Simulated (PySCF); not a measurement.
# C2H9AlS: core binding energies at several levels of theory, part 3 of 3

PySCF 2.14.0. Atoms count from 0. The steps go on from the part before.

## 10. Core holes by ΔSCF: SCAN, non-relativistic

What the job is given:

```
{"job": {"kind": "xps", "x2c": false}, "charge": 0, "multiplicity": 1}
C     -0.433675     1.575861    -0.431436
S     -0.224488     0.343993     0.870695
C     -1.381860    -0.931710     0.332283
Al     1.923697    -0.660927     0.191964
H     -0.222532     1.131445    -1.414613
H     -1.451791     1.987335    -0.395378
H      0.292142     2.374657    -0.228500
H     -1.259820    -1.777685     1.022016
H     -2.410824    -0.552009     0.394349
H     -1.140181    -1.257544    -0.689444
H      2.857180     0.622000     0.417758
H      1.488975    -1.001137    -1.320890
H      1.969023    -1.871077     1.240698
```

Level: delta-SCF UKS SCAN, pcX-2 on the ionised atom, pcseg-1 elsewhere, non-relativistic.

The program printed:

```text
ground state, core basis on atom 0 (C), 140 functions
  cycle   1  E = -722.13341743  |g| = 3.36e-01
  cycle   2  E = -722.13137764  |g| = 3.70e-01
  cycle   3  E = -722.16595484  |g| = 7.24e-02
  cycle   4  E = -722.16750920  |g| = 1.65e-02
  cycle   5  E = -722.16759189  |g| = 5.18e-03
  cycle   6  E = -722.16759888  |g| = 2.16e-03
  cycle   7  E = -722.16759821  |g| = 5.12e-04
  cycle   8  E = -722.16759778  |g| = 1.97e-04
  E(ground) = -722.21653103 Eh
hole in C 1s of atom 0
  cycle   1  E = -710.86876146  |g| = 1.50e+00
  cycle   2  E = -708.25219984  |g| = 2.39e+00
  cycle   3  E = -711.20415611  |g| = 5.65e-01
  cycle   4  E = -711.38674174  |g| = 2.91e-01
  cycle   5  E = -711.43408579  |g| = 1.10e-01
  cycle   6  E = -711.43988676  |g| = 2.81e-02
  cycle   7  E = -711.44034034  |g| = 9.62e-03
  cycle   8  E = -711.44039635  |g| = 3.89e-03
  cycle   9  E = -711.44040840  |g| = 1.74e-03
  cycle  10  E = -711.44041223  |g| = 6.19e-04
  cycle  11  E = -711.44041296  |g| = 2.19e-04
  E(ion) = -711.49028918 Eh   <S^2> = 0.7750   hole on atom = 1.000   binding energy = 291.876 eV
ground state, core basis on atom 1 (S), 151 functions
  cycle   1  E = -722.20098723  |g| = 5.00e-02
  cycle   2  E = -722.20067685  |g| = 5.42e-02
  cycle   3  E = -722.20129603  |g| = 1.04e-02
  cycle   4  E = -722.20132500  |g| = 2.25e-03
  cycle   5  E = -722.20132734  |g| = 7.62e-04
  cycle   6  E = -722.20132715  |g| = 1.57e-04
  E(ground) = -722.23714382 Eh
hole in S 1s of atom 1
  cycle   1  E = -630.20897704  |g| = 5.04e+00
  cycle   2  E = -626.86603333  |g| = 2.97e+00
  cycle   3  E = -617.02238404  |g| = 3.51e+00
  cycle   4  E = -631.28505888  |g| = 4.75e-01
  cycle   5  E = -631.36364975  |g| = 3.08e-01
  cycle   6  E = -631.40949673  |g| = 1.06e-01
  cycle   7  E = -631.41490479  |g| = 2.51e-02
  cycle   8  E = -631.41530857  |g| = 6.76e-03
  cycle   9  E = -631.41532884  |g| = 2.17e-03
  cycle  10  E = -631.41533208  |g| = 7.73e-04
  cycle  11  E = -631.41533180  |g| = 3.91e-04
  E(ion) = -631.44311398 Eh   <S^2> = 0.7518   hole on atom = 1.000   binding energy = 2470.631 eV
hole in S 2p of atom 1
  cycle   1  E = -715.47572321  |g| = 1.53e+00
  cycle   2  E = -712.47472612  |g| = 2.29e+00
  cycle   3  E = -715.55410158  |g| = 7.12e-01
  cycle   4  E = -715.90310798  |g| = 1.61e-01
  cycle   5  E = -715.90612339  |g| = 1.45e-01
  cycle   6  E = -715.91733038  |g| = 1.92e-02
  cycle   7  E = -715.91757556  |g| = 8.00e-03
  cycle   8  E = -715.91761335  |g| = 2.83e-03
  cycle   9  E = -715.91761829  |g| = 9.73e-04
  cycle  10  E = -715.91761983  |g| = 4.01e-04
  E(ion) = -715.96119665 Eh   <S^2> = 0.7535   hole on atom = 1.001   binding energy = 170.777 eV
  2p3/2 = 170.554 eV   2p1/2 = 171.788 eV
ground state, core basis on atom 3 (Al), 151 functions
  cycle   1  E = -722.19671982  |g| = 3.50e-02
  cycle   2  E = -722.19663713  |g| = 3.06e-02
  cycle   3  E = -722.19684008  |g| = 1.09e-02
  cycle   4  E = -722.19687584  |g| = 2.48e-03
  cycle   5  E = -722.19687493  |g| = 1.59e-04
  E(ground) = -722.21083163 Eh
hole in Al 1s of atom 3
  cycle   1  E = -663.77605355  |g| = 3.95e+00
  cycle   2  E = -664.00998746  |g| = 1.95e+00
  cycle   3  E = -664.57229204  |g| = 5.47e-01
  cycle   4  E = -664.72134557  |g| = 2.92e-01
  cycle   5  E = -664.77907508  |g| = 6.41e-02
  cycle   6  E = -664.78122028  |g| = 2.44e-02
  cycle   7  E = -664.78154534  |g| = 9.30e-03
  cycle   8  E = -664.78159016  |g| = 3.20e-03
  cycle   9  E = -664.78159502  |g| = 8.78e-04
  cycle  10  E = -664.78159484  |g| = 1.12e-04
  E(ion) = -664.79776198 Eh   <S^2> = 0.7521   hole on atom = 1.000   binding energy = 1562.289 eV
hole in Al 2p of atom 3
  cycle   1  E = -718.98945399  |g| = 1.06e+00
  cycle   2  E = -718.95519428  |g| = 9.03e-01
  cycle   3  E = -719.24027148  |g| = 2.12e-01
  cycle   4  E = -719.26867116  |g| = 9.02e-02
  cycle   5  E = -719.27325669  |g| = 2.72e-02
  cycle   6  E = -719.27369203  |g| = 9.29e-03
  cycle   7  E = -719.27373482  |g| = 4.05e-03
  cycle   8  E = -719.27374275  |g| = 8.46e-04
  cycle   9  E = -719.27374356  |g| = 2.92e-04
  E(ion) = -719.29438100 Eh   <S^2> = 0.7524   hole on atom = 1.003   binding energy = 79.361 eV
  2p3/2 = 78.973 eV   2p1/2 = 79.484 eV
```

It took 25 s on 1 thread of Arm Neoverse V2, shared host; peak memory 0.57 GiB.

Binding energies by hole, beside the orbital energy of the ground state; the difference holds orbital relaxation and, for a density functional, its self-interaction error:

```
       hole  stands for                 environment  ΔSCF (eV; 2p as the shell's mean)  −ε (eV)   ⟨S²⟩
  C1s on C0      C0, C2   methyl carbon bonded to S                             291.88    275.1  0.775
  S1s on S1          S1    sulfur bonded to 2 C, Al                            2470.63   2408.9  0.752
  S2p on S1          S1    sulfur bonded to 2 C, Al                             170.97    159.4  0.753
Al1s on Al3         Al3  aluminium bonded to S, 3 H                            1562.29   1513.9  0.752
Al2p on Al3         Al3  aluminium bonded to S, 3 H                              79.14     69.6  0.752
```

Each hole run stands for the others of its class of like atoms.

With the spin-orbit splitting: S1 2p3/2 170.55, 2p1/2 171.79 eV; Al3 2p3/2 78.97, 2p1/2 79.48 eV. The table gives each 2p level as the mean over the whole 2p shell (two parts 2p3/2, one part 2p1/2), which differs a little from the single hole in the log.

## 11. Outcome

The summary covers parts 1 to 3.

| quantity | value |
| --- | --- |
| rotational constants (main isotopes) | 5.55, 2.81, 2.23 GHz |
| C1s binding energies, SCAN/pcX-2 | C0 291.97 eV |
| S1s binding energies, SCAN/pcX-2 | S1 2478.35 eV |
| S2p binding energies, SCAN/pcX-2 | S1 170.93 eV |
| Al1s binding energies, SCAN/pcX-2 | Al3 1565.45 eV |
| Al2p binding energies, SCAN/pcX-2 | Al3 79.10 eV |
| C1s binding energies, B3LYP/pcX-2 | C0 292.05 eV |
| S1s binding energies, B3LYP/pcX-2 | S1 2476.24 eV |
| S2p binding energies, B3LYP/pcX-2 | S1 170.61 eV |
| Al1s binding energies, B3LYP/pcX-2 | Al3 1564.41 eV |
| Al2p binding energies, B3LYP/pcX-2 | Al3 79.28 eV |
| C1s binding energies, PBE0/pcX-2 | C0 291.52 eV |
| S1s binding energies, PBE0/pcX-2 | S1 2475.66 eV |
| S2p binding energies, PBE0/pcX-2 | S1 170.46 eV |
| Al1s binding energies, PBE0/pcX-2 | Al3 1563.53 eV |
| Al2p binding energies, PBE0/pcX-2 | Al3 78.93 eV |
| C1s binding energies, PBE/pcX-2 | C0 291.08 eV |
| S1s binding energies, PBE/pcX-2 | S1 2474.28 eV |
| S2p binding energies, PBE/pcX-2 | S1 170.03 eV |
| Al1s binding energies, PBE/pcX-2 | Al3 1562.57 eV |
| Al2p binding energies, PBE/pcX-2 | Al3 78.71 eV |
| C1s binding energies, HF/pcX-2 | C0 291.95 eV |
| S1s binding energies, HF/pcX-2 | S1 2479.22 eV |
| S2p binding energies, HF/pcX-2 | S1 170.31 eV |
| Al1s binding energies, HF/pcX-2 | Al3 1566.05 eV |
| Al2p binding energies, HF/pcX-2 | Al3 78.44 eV |
| C1s binding energies, SCAN/pcX-1 | C0 291.98 eV |
| S1s binding energies, SCAN/pcX-1 | S1 2478.41 eV |
| S2p binding energies, SCAN/pcX-1 | S1 171.11 eV |
| Al1s binding energies, SCAN/pcX-1 | Al3 1565.49 eV |
| Al2p binding energies, SCAN/pcX-1 | Al3 79.20 eV |
| C1s binding energies, SCAN/def2-TZVP | C0 292.38 eV |
| S1s binding energies, SCAN/def2-TZVP | S1 2482.48 eV |
| S2p binding energies, SCAN/def2-TZVP | S1 171.36 eV |
| Al1s binding energies, SCAN/def2-TZVP | Al3 1568.24 eV |
| Al2p binding energies, SCAN/def2-TZVP | Al3 79.37 eV |
| C1s binding energies, SCAN/pcX-2, non-relativistic | C0 291.88 eV |
| S1s binding energies, SCAN/pcX-2, non-relativistic | S1 2470.63 eV |
| S2p binding energies, SCAN/pcX-2, non-relativistic | S1 170.97 eV |
| Al1s binding energies, SCAN/pcX-2, non-relativistic | Al3 1562.29 eV |
| Al2p binding energies, SCAN/pcX-2, non-relativistic | Al3 79.14 eV |

Single values in the summary come from the first run of each kind that ended normally (SCAN/pcX-2), which need not be the best level. Relaxing lowered the energy by 0.267 eV in 8 steps; the close pair that moved most is Al3–H10, from 1.541 to 1.603 Å. No frequency check was run at this level, so the end point may be a saddle.
